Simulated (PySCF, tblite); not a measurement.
# C₄H₁₃BN₂: changes of charge, electronic excitations, part 2 of 3

tblite 0.8.0 and PySCF 2.14.0. Atoms count from 0.

## Step 8: Relaxing the molecule with GFN2-xTB

This step treats C₄H₁₃BN₂+ (doublet), labelled `CN(C)B[N+](C)C` (the label fixes atoms and charge, not where charge and spin sit).

What the job is given:

```
{"job": {"kind": "relax", "xc": "GFN2-xTB", "basis": "xTB"}, "charge": 1, "multiplicity": 2}
C      2.281500    -0.463700     1.280800
N      1.220700    -0.164300     0.300900
C      1.693700    -0.305600    -1.036300
B     -0.060700     0.247300     0.743300
N     -1.258800     0.272200     0.009700
C     -1.512400    -0.389800    -1.263600
C     -2.401900     0.999500     0.483000
H      3.172700     0.179300     1.121900
H      1.906300    -0.274300     2.301400
H      2.586600    -1.515800     1.243300
H      1.807000    -1.354200    -1.365000
H      0.966400     0.175400    -1.732200
H      2.642600     0.205200    -1.149700
H     -0.139100     0.579400     1.915100
H     -2.476000    -0.905800    -1.216400
H     -0.733900    -1.133000    -1.447100
H     -1.555500     0.316000    -2.110600
H     -3.290600     0.322700     0.579300
H     -2.689000     1.835400    -0.165400
H     -2.175300     1.417400     1.493000
```

The program printed:

```text
step      E/eV     max force
  0    -595.29107    1.474
  1    -595.40920    0.511
  2    -595.43216    0.327
  3    -595.45025    0.269
  4    -595.45650    0.138
  5    -595.46028    0.112
  6    -595.46261    0.109
  7    -595.46505    0.117
  8    -595.46666    0.115
  9    -595.46780    0.085
 10    -595.46871    0.061
 11    -595.46960    0.062
 12    -595.47033    0.063
 13    -595.47086    0.054
 14    -595.47136    0.050
 15    -595.47206    0.064
 16    -595.47299    0.073
 17    -595.47399    0.071
 18    -595.47495    0.093
 19    -595.47599    0.115
 20    -595.47738    0.122
 21    -595.47932    0.122
 22    -595.48155    0.138
 23    -595.48361    0.115
 24    -595.48535    0.085
 25    -595.48688    0.087
 26    -595.48820    0.093
 27    -595.48941    0.082
 28    -595.49074    0.094
 29    -595.49230    0.103
 30    -595.49392    0.088
 31    -595.49530    0.078
 32    -595.49642    0.065
 33    -595.49746    0.069
 34    -595.49841    0.059
 35    -595.49900    0.040
 36    -595.49930    0.043
 37    -595.49938    0.048
 38    -595.49967    0.043
 39    -595.49991    0.029
 40    -595.50022    0.036
 41    -595.50045    0.039
 42    -595.50077    0.045
 43    -595.50109    0.053
 44    -595.50143    0.042
 45    -595.50167    0.034
 46    -595.50179    0.029
 47    -595.50188    0.025
 48    -595.50200    0.027
 49    -595.50212    0.033
 50    -595.50226    0.038
 51    -595.50245    0.040
 52    -595.50267    0.037
 53    -595.50291    0.043
 54    -595.50315    0.044
 55    -595.50335    0.036
 56    -595.50348    0.022
 57    -595.50357    0.021
 58    -595.50365    0.019
 59    -595.50371    0.021
 60    -595.50375    0.017
 61    -595.50379    0.013
 62    -595.50384    0.016
 63    -595.50391    0.021
 64    -595.50398    0.023
 65    -595.50406    0.023
 66    -595.50417    0.028
 67    -595.50434    0.033
 68    -595.50457    0.036
 69    -595.50478    0.040
 70    -595.50495    0.033
 71    -595.50506    0.022
 72    -595.50513    0.021
 73    -595.50517    0.014
 74    -595.50519    0.011
 75    -595.50521    0.009
```

Step by step: (not every step is listed)

```
step  energy from step 0 (eV)  largest force (eV/Å)
   0                   0.0000                1.4741
   1                  -0.1181                0.5111
   2                  -0.1411                0.3271
   3                  -0.1592                0.2693
   4                  -0.1654                0.1384
   5                  -0.1692                0.1115
   6                  -0.1715                0.1088
   7                  -0.1740                0.1173
   8                  -0.1756                0.1150
  14                  -0.1803                0.0498
  20                  -0.1863                0.1225
  26                  -0.1971                0.0927
  32                  -0.2053                0.0651
  38                  -0.2086                0.0427
  44                  -0.2104                0.0422
  50                  -0.2112                0.0377
  56                  -0.2124                0.0222
  62                  -0.2128                0.0163
  68                  -0.2135                0.0361
  70                  -0.2139                0.0330
  71                  -0.2140                0.0224
  72                  -0.2141                0.0207
  73                  -0.2141                0.0137
  74                  -0.2141                0.0112
  75                  -0.2141                0.0086
```

Close pairs (by a distance rule), those that changed most:

```
  bond  before (Å)  after (Å)  change (Å)
B3–H13       1.220      1.169      -0.051
 C0–N1       1.475      1.433      -0.041
C6–H19       1.116      1.086      -0.030
C2–H11       1.116      1.087      -0.029
C6–H17       1.121      1.096      -0.025
 N4–C5       1.457      1.434      -0.023
 C0–H8       1.104      1.086      -0.017
 C0–H7       1.110      1.096      -0.015
```

The next job starts from the end point, and lists it.

## Step 9: Vibrational analysis with GFN2-xTB

What the job is given:

```
{"job": {"kind": "ir", "xc": "GFN2-xTB", "basis": "xTB"}, "charge": 1, "multiplicity": 2}
C      2.250909    -0.488817     1.269212
N      1.205597    -0.191979     0.334380
C      1.637347    -0.252443    -1.031366
B     -0.059512     0.241755     0.789311
N     -1.231908     0.301377     0.002770
C     -1.470502    -0.418229    -1.214446
C     -2.383651     1.016200     0.469372
H      2.987713     0.321425     1.297265
H      1.851522    -0.623227     2.270654
H      2.782867    -1.392910     0.962631
H      1.612028    -1.284984    -1.398871
H      1.011416     0.359406    -1.675357
H      2.671566     0.087759    -1.115827
H     -0.141400     0.577978     1.906328
H     -2.496658    -0.791497    -1.237232
H     -0.787652    -1.256824    -1.322043
H     -1.353402     0.240098    -2.083407
H     -3.149055     0.323281     0.836408
H     -2.833071     1.581402    -0.351187
H     -2.119736     1.693647     1.276754
```

The program printed:

```text
mode    cm-1     km/mol
  1      64.3      1.01
  2     118.3      4.89
  3     133.0      2.50
  4     153.3      5.88
  5     165.2      0.16
  6     217.8      0.36
  7     238.7      0.05
  8     318.2      1.52
  9     355.3      0.73
 10     373.0      0.24
 11     402.5     23.78
 12     468.4      1.40
 13     534.2      0.48
 14     760.3     73.39
 15     828.5      6.14
 16     913.8     39.20
 17    1023.7     57.32
 18    1026.9      0.13
 19    1031.2     15.10
 20    1039.3      1.32
 21    1047.3     19.03
 22    1067.1      2.31
 23    1074.9      4.52
 24    1090.9      0.01
 25    1138.1      6.46
 26    1225.2      2.85
 27    1228.8      9.67
 28    1317.6    428.21
 29    1329.7      5.52
 30    1389.6     17.98
 31    1394.1     39.11
 32    1403.6     21.46
 33    1403.8     19.16
 34    1420.2      4.20
 35    1427.2      5.85
 36    1431.6      8.55
 37    1433.4     44.64
 38    1434.7     12.09
 39    1450.9      2.39
 40    1467.1     14.01
 41    1467.6     33.52
 42    2643.7     20.45
 43    2924.9      0.64
 44    2928.0      0.37
 45    2934.1      1.31
 46    2936.5      1.31
 47    2980.5      4.97
 48    2982.4      4.34
 49    2996.9      0.14
 50    2998.9      0.48
 51    3054.7      6.52
 52    3056.6      0.66
 53    3062.7      6.09
 54    3063.0      0.54
ZPE 456.807  H(298)-E 484.900  G(298)-E 368.736 kJ/mol  S 389.62 J/(mol K)
```

The strongest bands and the atoms that carry them (share of the mass-weighted mode):

```
cm⁻¹  km/mol                                 atoms
 402    23.8   N4 21 %, H13 20 %, N1 20 %, B3 13 %
 760    73.4                     H13 63 %, B3 32 %
 914    39.2    B3 14 %, C2 14 %, C5 14 %, C0 13 %
1024    57.3                     H18 11 %, H9 11 %
1318   428.2             B3 24 %, N4 17 %, N1 14 %
1394    39.1  H17 16 %, H7 15 %, H18 14 %, H9 13 %
1433    44.6                     H19 16 %, H8 16 %
1468    33.5                    H12 19 %, H11 14 %
```

## Step 10: Optimising the geometry at PBE0-D3(BJ)/def2-SVP

This step treats C₄H₁₃BN₂+ (doublet), labelled `CN(C)B[N+](C)C` (the label fixes atoms and charge, not where charge and spin sit).

Settings changed since step 9:

```diff
@@ -1,2 +1,2 @@
-{"job": {"kind": "ir", "xc": "GFN2-xTB", "basis": "xTB"}, "charge": 1, "multiplicity": 2}
+{"job": {"xc": "PBE0", "basis": "def2-SVP", "d3": "d3bj", "grid": 1, "kind": "geom"}, "charge": 1, "multiplicity": 2}
 C      2.250909    -0.488817     1.269212
```

The program printed:

```text
step   0  E = -293.81893992  max force = 0.015969
step   1  E = -293.82156764  max force = 0.001623
step   2  E = -293.82167067  max force = 0.000523
step   3  E = -293.82172475  max force = 0.000583
step   4  E = -293.82173455  max force = 0.000269
optimisation converged
```

Run time: 1.8 min. Hardware: 1 thread of Intel Xeon Platinum 8259CL at 2.50GHz, shared host; peak memory 0.71 GiB.

Step by step:

```
step  energy from step 0 (eV)  largest force component (eV/Å)
   0                   0.0000                          0.8212
   1                  -0.0715                          0.0835
   2                  -0.0743                          0.0269
   3                  -0.0758                          0.0300
   4                  -0.0760                          0.0138
```

Distances of close pairs at the start and the end, largest changes first:

```
  bond  before (Å)  after (Å)  change (Å)
B3–H13       1.169      1.200      +0.030
 N1–B3       1.413      1.431      +0.019
 B3–N4       1.413      1.432      +0.019
 C0–N1       1.433      1.447      +0.014
 N4–C6       1.434      1.447      +0.013
 N1–C2       1.434      1.445      +0.011
 N4–C5       1.434      1.445      +0.011
 C0–H9       1.093      1.103      +0.010
```

The final coordinates are the input of the step that follows.

```
                         at the end point                value
  point group (found at 0.08 Å tolerance)                   C2
rotational constants (GHz, main isotopes)  4.727, 1.552, 1.240
                                     ⟨S²⟩                0.779
```

## Step 11: Harmonic vibrations (C₄H₁₃BN₂+ (doublet), CN(C)B[N+](C)C): PBE0-D3(BJ)/def2-SVP

What the job is given:

```
{"job": {"xc": "PBE0", "basis": "def2-SVP", "d3": "d3bj", "grid": 2, "kind": "hessian"}, "charge": 1, "multiplicity": 2}
C      2.232042    -0.491686     1.325985
N      1.212653    -0.219752     0.335398
C      1.668492    -0.343902    -1.029905
B     -0.066386     0.239515     0.784437
N     -1.239380     0.318143    -0.032542
C     -1.475805    -0.348473    -1.292277
C     -2.385646     1.037488     0.479942
H      3.026470     0.273692     1.270522
H      1.803385    -0.494380     2.333583
H      2.700700    -1.467509     1.115703
H      1.721681    -1.409690    -1.318517
H      1.019025     0.191502    -1.728845
H      2.687744     0.063627    -1.113839
H     -0.162374     0.583476     1.929753
H     -2.486815    -0.784153    -1.291239
H     -0.751003    -1.147151    -1.476117
H     -1.438770     0.380876    -2.122150
H     -3.191758     0.328163     0.738978
H     -2.778259     1.711059    -0.299846
H     -2.114755     1.615791     1.369437
```

The program printed:

```text
coarse grid: 15616 points
cycle   1  E = -293.7634590092  dE =  7.442e-01  |g| = 1.964e-01  |ddm| = 2.992e+00
cycle   2  E = -293.7663362672  dE = -2.877e-03  |g| = 2.082e-01  |ddm| = 3.825e-01
cycle   3  E = -293.7847761206  dE = -1.844e-02  |g| = 4.599e-02  |ddm| = 1.677e-01
cycle   4  E = -293.7859110163  dE = -1.135e-03  |g| = 1.240e-02  |ddm| = 4.871e-02
cycle   5  E = -293.7860952555  dE = -1.842e-04  |g| = 6.476e-03  |ddm| = 2.206e-02
cycle   6  E = -293.7861449396  dE = -4.968e-05  |g| = 3.747e-03  |ddm| = 1.341e-02
cycle   7  E = -293.7861511901  dE = -6.250e-06  |g| = 3.404e-03  |ddm| = 6.939e-03
cycle   8  E = -293.7861574430  dE = -6.253e-06  |g| = 4.397e-04  |ddm| = 3.552e-03
final grid: 147864 points
cycle   9  E = -293.8218252667  dE = -5.259e-05  |g| = 5.764e-03  |ddm| = 2.387e-02
cycle  10  E = -293.8218220974  dE =  3.169e-06  |g| = 6.414e-03  |ddm| = 1.115e-02
cycle  11  E = -293.8218427585  dE = -2.066e-05  |g| = 1.019e-03  |ddm| = 5.972e-03
cycle  12  E = -293.8218431728  dE = -4.144e-07  |g| = 3.845e-04  |ddm| = 1.032e-03
cycle  13  E = -293.8218432342  dE = -6.135e-08  |g| = 1.680e-04  |ddm| = 4.326e-04
cycle  14  E = -293.8218432471  dE = -1.291e-08  |g| = 2.677e-05  |ddm| = 1.368e-04
cycle  15  E = -293.8218432476  dE = -5.169e-10  |g| = 1.202e-05  |ddm| = 4.041e-05
cycle  16  E = -293.8218432477  dE = -1.269e-10  |g| = 4.243e-06  |ddm| = 1.912e-05
cycle  17  E = -293.8218432478  dE = -2.876e-11  |g| = 1.167e-06  |ddm| = 1.117e-05
converged SCF energy = -293.8218432478

mode    cm-1
  1      64.9
  2     113.7
  3     140.1
  4     155.3
  5     156.7
  6     179.6
  7     259.2
  8     319.8
  9     355.8
 10     394.6
 11     406.0
 12     462.2
 13     545.1
 14     813.9
 15     820.0
 16     890.8
 17     986.9
 18    1038.1
 19    1042.0
 20    1058.6
 21    1072.6
 22    1085.7
 23    1100.0
 24    1125.7
 25    1139.2
 26    1247.5
 27    1264.9
 28    1276.2
 29    1346.4
 30    1396.0
 31    1398.2
 32    1417.4
 33    1424.2
 34    1425.6
 35    1442.9
 36    1446.7
 37    1449.5
 38    1450.6
 39    1472.5
 40    1489.6
 41    1490.3
 42    2683.2
 43    3035.2
 44    3036.6
 45    3043.0
 46    3044.0
 47    3124.5
 48    3125.1
 49    3134.0
 50    3134.2
 51    3217.2
 52    3217.4
 53    3217.7
 54    3226.7
ZPE 468.958  H(298)-E 496.998  G(298)-E 380.695 kJ/mol  S 390.08 J/(mol K)
```

Run time: 32 min. Hardware: 1 thread of Intel Xeon Platinum 8259CL at 2.50GHz, shared host; peak memory 2.6 GiB.

Zero-point energy 468.96 kJ/mol (xTB gave 456.81).

## Step 12: Single point (C₄H₁₃BN₂): wB97X-D3(BJ)/ma-def2-TZVP

Geometry: PBE0-D3(BJ)/def2-SVP, that of another charge or spin state.

Settings changed since step 11:

```diff
@@ -1,2 +1,2 @@
-{"job": {"xc": "PBE0", "basis": "def2-SVP", "d3": "d3bj", "grid": 2, "kind": "hessian"}, "charge": 1, "multiplicity": 2}
+{"job": {"kind": "sp", "xc": "wB97X", "basis": "ma-def2-TZVP", "d3": "d3bj", "grid": 2}, "charge": 0, "multiplicity": 1}
 C      2.232042    -0.491686     1.325985
```

The program printed:

```text
coarse grid: 15616 points
cycle   1  E = -294.9107402138  dE =  8.758e-01  |g| = 3.234e-01  |ddm| = 2.932e+00
cycle   2  E = -294.9311903310  dE = -2.045e-02  |g| = 2.182e-01  |ddm| = 4.637e-01
cycle   3  E = -294.9401924137  dE = -9.002e-03  |g| = 5.955e-02  |ddm| = 2.118e-01
cycle   4  E = -294.9409917024  dE = -7.993e-04  |g| = 1.124e-02  |ddm| = 6.327e-02
cycle   5  E = -294.9410234886  dE = -3.179e-05  |g| = 2.975e-03  |ddm| = 1.434e-02
cycle   6  E = -294.9410262712  dE = -2.783e-06  |g| = 6.579e-04  |ddm| = 5.203e-03
final grid: 147864 points
cycle   7  E = -294.9177873752  dE = -7.575e-05  |g| = 3.349e-03  |ddm| = 8.149e-02
cycle   8  E = -294.9177895695  dE = -2.194e-06  |g| = 1.838e-03  |ddm| = 1.061e-02
cycle   9  E = -294.9177903179  dE = -7.484e-07  |g| = 3.611e-04  |ddm| = 1.920e-03
cycle  10  E = -294.9177903589  dE = -4.096e-08  |g| = 1.728e-04  |ddm| = 9.853e-04
cycle  11  E = -294.9177903651  dE = -6.228e-09  |g| = 3.266e-05  |ddm| = 1.714e-04
converged SCF energy = -294.9177903651
```

Wall time 44 s (1 thread of Intel Xeon Platinum 8259CL at 2.50GHz, shared host); peak memory 1.5 GiB.

## Step 13: Single point (C₄H₁₃BN₂+ (doublet), CN(C)B[N+](C)C): wB97X-D3(BJ)/ma-def2-TZVP

Geometry: PBE0-D3(BJ)/def2-SVP.

Settings changed since step 12:

```diff
@@ -1,2 +1,2 @@
-{"job": {"kind": "sp", "xc": "wB97X", "basis": "ma-def2-TZVP", "d3": "d3bj", "grid": 2}, "charge": 0, "multiplicity": 1}
+{"job": {"kind": "sp", "xc": "wB97X", "basis": "ma-def2-TZVP", "d3": "d3bj", "grid": 2}, "charge": 1, "multiplicity": 2}
 C      2.232042    -0.491686     1.325985
```

The program printed:

```text
final grid: 147864 points
cycle   1  E = -294.5959045520  dE = -1.529e-02  |g| = 2.863e-01  |ddm| = 5.627e-01
cycle   2  E = -294.5991104124  dE = -3.206e-03  |g| = 2.839e-01  |ddm| = 3.107e-01
cycle   3  E = -294.6315715657  dE = -3.246e-02  |g| = 1.569e-02  |ddm| = 1.653e-01
cycle   4  E = -294.6319660208  dE = -3.945e-04  |g| = 9.372e-03  |ddm| = 2.452e-02
cycle   5  E = -294.6321762568  dE = -2.102e-04  |g| = 2.786e-03  |ddm| = 2.138e-02
cycle   6  E = -294.6321980469  dE = -2.179e-05  |g| = 1.018e-03  |ddm| = 8.059e-03
cycle   7  E = -294.6321990712  dE = -1.024e-06  |g| = 3.587e-04  |ddm| = 1.585e-03
cycle   8  E = -294.6321992390  dE = -1.678e-07  |g| = 2.402e-04  |ddm| = 8.383e-04
cycle   9  E = -294.6321992870  dE = -4.804e-08  |g| = 6.571e-05  |ddm| = 3.051e-04
cycle  10  E = -294.6321992980  dE = -1.105e-08  |g| = 2.392e-05  |ddm| = 1.629e-04
cycle  11  E = -294.6321992999  dE = -1.893e-09  |g| = 1.159e-05  |ddm| = 6.060e-05
converged SCF energy = -294.6321992999
```

It took 80 s on 1 thread of Intel Xeon Platinum 8259CL at 2.50GHz, shared host; peak memory 1.7 GiB.

## Step 14: Single point (C4H13BN2): wB97X-D3(BJ)/ma-def2-TZVP in N,N-dimethylformamide

Geometry: PBE0-D3(BJ)/def2-SVP.

What the job is given:

```
{"job": {"kind": "sp", "xc": "wB97X", "basis": "ma-def2-TZVP", "d3": "d3bj", "grid": 2, "solvent": "N,N-dimethylformamide"}, "charge": 0, "multiplicity": 1}
C      2.265285    -0.457607     1.286090
N      1.231397    -0.172909     0.323867
C      1.676262    -0.297987    -1.039455
B     -0.058226     0.232694     0.763909
N     -1.255583     0.276064    -0.001626
C     -1.501366    -0.388084    -1.254780
C     -2.402282     0.993692     0.494024
H      3.161239     0.170268     1.116835
H      1.897264    -0.267438     2.302608
H      2.595914    -1.513113     1.238022
H      1.813915    -1.350263    -1.358117
H      0.974843     0.182145    -1.732089
H      2.653812     0.202888    -1.166344
H     -0.146569     0.581358     1.924020
H     -2.468525    -0.922693    -1.216906
H     -0.727502    -1.134949    -1.468070
H     -1.556668     0.309798    -2.113637
H     -3.287028     0.334117     0.582756
H     -2.686883     1.829498    -0.173812
H     -2.184584     1.414583     1.484124
```

The program printed:

```text
final grid: 147864 points
cycle   1  E = -294.9224991168  dE = -3.004e-04  |g| = 9.110e-03  |ddm| = 1.406e-01
cycle   2  E = -294.9225337651  dE = -3.465e-05  |g| = 5.063e-03  |ddm| = 3.613e-02
cycle   3  E = -294.9225414033  dE = -7.638e-06  |g| = 1.742e-03  |ddm| = 8.895e-03
cycle   4  E = -294.9225431731  dE = -1.770e-06  |g| = 8.790e-04  |ddm| = 6.486e-03
cycle   5  E = -294.9225434729  dE = -2.998e-07  |g| = 1.074e-04  |ddm| = 2.558e-03
cycle   6  E = -294.9225434825  dE = -9.687e-09  |g| = 5.181e-05  |ddm| = 5.129e-04
converged SCF energy = -294.9225434825
```

Wall time 34 s (1 thread of Intel Xeon Platinum 8259CL at 2.50GHz, shared host); peak memory 1.7 GiB.

## Step 15: Single point (C4H13BN2+ (doublet), CN(C)B[N+](C)C): wB97X-D3(BJ)/ma-def2-TZVP in N,N-dimethylformamide

Geometry: PBE0-D3(BJ)/def2-SVP.

What the job is given:

```
{"job": {"kind": "sp", "xc": "wB97X", "basis": "ma-def2-TZVP", "d3": "d3bj", "grid": 2, "solvent": "N,N-dimethylformamide"}, "charge": 1, "multiplicity": 2}
C      2.232042    -0.491686     1.325985
N      1.212653    -0.219752     0.335398
C      1.668492    -0.343902    -1.029905
B     -0.066386     0.239515     0.784437
N     -1.239380     0.318143    -0.032542
C     -1.475805    -0.348473    -1.292277
C     -2.385646     1.037488     0.479942
H      3.026470     0.273692     1.270522
H      1.803385    -0.494380     2.333583
H      2.700700    -1.467509     1.115703
H      1.721681    -1.409690    -1.318517
H      1.019025     0.191502    -1.728845
H      2.687744     0.063627    -1.113839
H     -0.162374     0.583476     1.929753
H     -2.486815    -0.784153    -1.291239
H     -0.751003    -1.147151    -1.476117
H     -1.438770     0.380876    -2.122150
H     -3.191758     0.328163     0.738978
H     -2.778259     1.711059    -0.299846
H     -2.114755     1.615791     1.369437
```

The program printed:

```text
final grid: 147864 points
cycle   1  E = -294.7118663106  dE = -4.741e-04  |g| = 9.026e-03  |ddm| = 1.426e-01
cycle   2  E = -294.7119031885  dE = -3.688e-05  |g| = 6.872e-03  |ddm| = 3.657e-02
cycle   3  E = -294.7119237324  dE = -2.054e-05  |g| = 1.352e-03  |ddm| = 6.738e-03
cycle   4  E = -294.7119256105  dE = -1.878e-06  |g| = 4.204e-04  |ddm| = 6.367e-03
cycle   5  E = -294.7119258460  dE = -2.355e-07  |g| = 1.601e-04  |ddm| = 1.586e-03
cycle   6  E = -294.7119258922  dE = -4.614e-08  |g| = 6.986e-05  |ddm| = 3.440e-04
cycle   7  E = -294.7119259096  dE = -1.747e-08  |g| = 3.109e-05  |ddm| = 2.625e-04
cycle   8  E = -294.7119259121  dE = -2.483e-09  |g| = 1.619e-05  |ddm| = 6.753e-05
converged SCF energy = -294.7119259121
```

It took 60 s on 1 thread of Intel Xeon Platinum 8259CL at 2.50GHz, shared host; peak memory 1.7 GiB.

(Part 2 of 3 ends here.)
